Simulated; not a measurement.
# Sn4As3: further runs on the relaxed cell

An exercise on one series of results from a longer session: the logs are not shown, and one member is left open.

Computed with an electronic-structure code (DFT PBE, scalar-relativistic, plane waves, PAW, unless a step's input says otherwise).

## The system as given

It takes space group R-3m (No. 166, trigonal). The conventional cell has a = 4.147 Å, b = 4.147 Å, c = 36.851 Å, α = 90.00°, β = 90.00°, γ = 120.00°. Around Sn (site symmetry 3m) lie 3 As at 2.79 Å. Sn (site symmetry 3m) is surrounded by 6 As at 2.89 to 3.07 Å. Around As (site symmetry -3m) lie 6 Sn at 2.89 Å. As (site symmetry 3m) is surrounded by 6 Sn at 2.79 to 3.07 Å.

As a file:

```
CELL_PARAMETERS angstrom
2.07326 1.19699 12.28382
-2.07326 1.19699 12.28382
0.00000 -2.39399 12.28382
ATOMIC_POSITIONS crystal
Sn 0.86495 0.86495 0.86495
Sn 0.13505 0.13505 0.13505
Sn 0.71082 0.71082 0.71082
Sn 0.28918 0.28918 0.28918
As 0.00000 0.00000 0.00000
As 0.57038 0.57038 0.57038
As 0.42962 0.42962 0.42962
```

This cell was relaxed beforehand with the same method: volume 26.13 Å³/atom, gap on the mesh none (metal).

The first run:

input.yaml

```yaml
crystal:
  lattice:
    - [2.0732551727, 1.196994432, 12.283817531]
    - [-2.0732551727, 1.196994432, 12.283817531]
    - [0.0, -2.3939888641, 12.283817531]
  atoms:
    - { symbol: Sn, position: [0.864948593, 0.864948593, 0.864948593] }
    - { symbol: Sn, position: [0.135051407, 0.135051407, 0.135051407] }
    - { symbol: Sn, position: [0.710816709, 0.710816709, 0.710816709] }
    - { symbol: Sn, position: [0.289183291, 0.289183291, 0.289183291] }
    - { symbol: As, position: [0.0, 0.0, 0.0] }
    - { symbol: As, position: [0.5703829917, 0.5703829917, 0.5703829917] }
    - { symbol: As, position: [0.4296170083, 0.4296170083, 0.4296170083] }
basis:
  ecutwfc: 420
kpoints:
  mp_grid: { grid: [12, 12, 12] }
hamiltonian:
  xc: pbesol
scf:
  occupations: { method: gaussian, width: 0.1 }
output:
  forces: true
  stress: true
  eigenvalues: true
relax:
  adjacent_minimum: "off"
  f_tol: 0.005
  max_steps: 50
  cell: { stress_tol: 0.05 }
```

The run is started by

```
$ dft run input.yaml --threads 2 --pin off --max-ram 5120MiB --backend cpu --events-out ev --progress --plain --runs-dir out
```

Steps of the session up to this table: The cell under PBEsol; Relaxing with PBE+D3(BJ); Relaxing with LDA; The cell under r2SCAN.

One table of the session follows, with a row left open; its other results are not shown here.

```
functional   a (Å)   b (Å)   c (Å)  volume (Å³/atom)
       PBE  12.515  12.515  12.515             26.13
    PBEsol       ?       ?       ?                 ?
PBE+D3(BJ)  12.242  12.242  12.242             24.83
       LDA  12.090  12.090  12.090             24.02
    r2SCAN  12.393  12.393  12.393             25.39
```

Q: Estimate the row for PBEsol from the others.

**Answer.** a (Å): 12.207; b (Å): 12.207; c (Å): 12.207; volume (Å³/atom): 24.64. In the column «a (Å)» it lies between LDA (12.090) and PBE+D3(BJ) (12.242).

The volumes rise in the order LDA, PBEsol, PBE+D3(BJ), r2SCAN, PBE, over 8.8 %. PBE+D3(BJ) comes nearest to the reported cell (+0.3 %).

Wall time of the runs with 7 atoms in the input, where recorded: PBEsol cell relaxation, 2.9 min; PBE cell relaxation, 3 min; PBE+D3(BJ) cell relaxation, 3.6 min; LDA cell relaxation, 4 min; r2SCAN cell relaxation, 6.8 min. They ran on 2 threads of Intel Xeon 6975P-C (Granite Rapids). The times give a sense of scale, and aren't a controlled comparison. The hosts were shared, and the program was a development build.
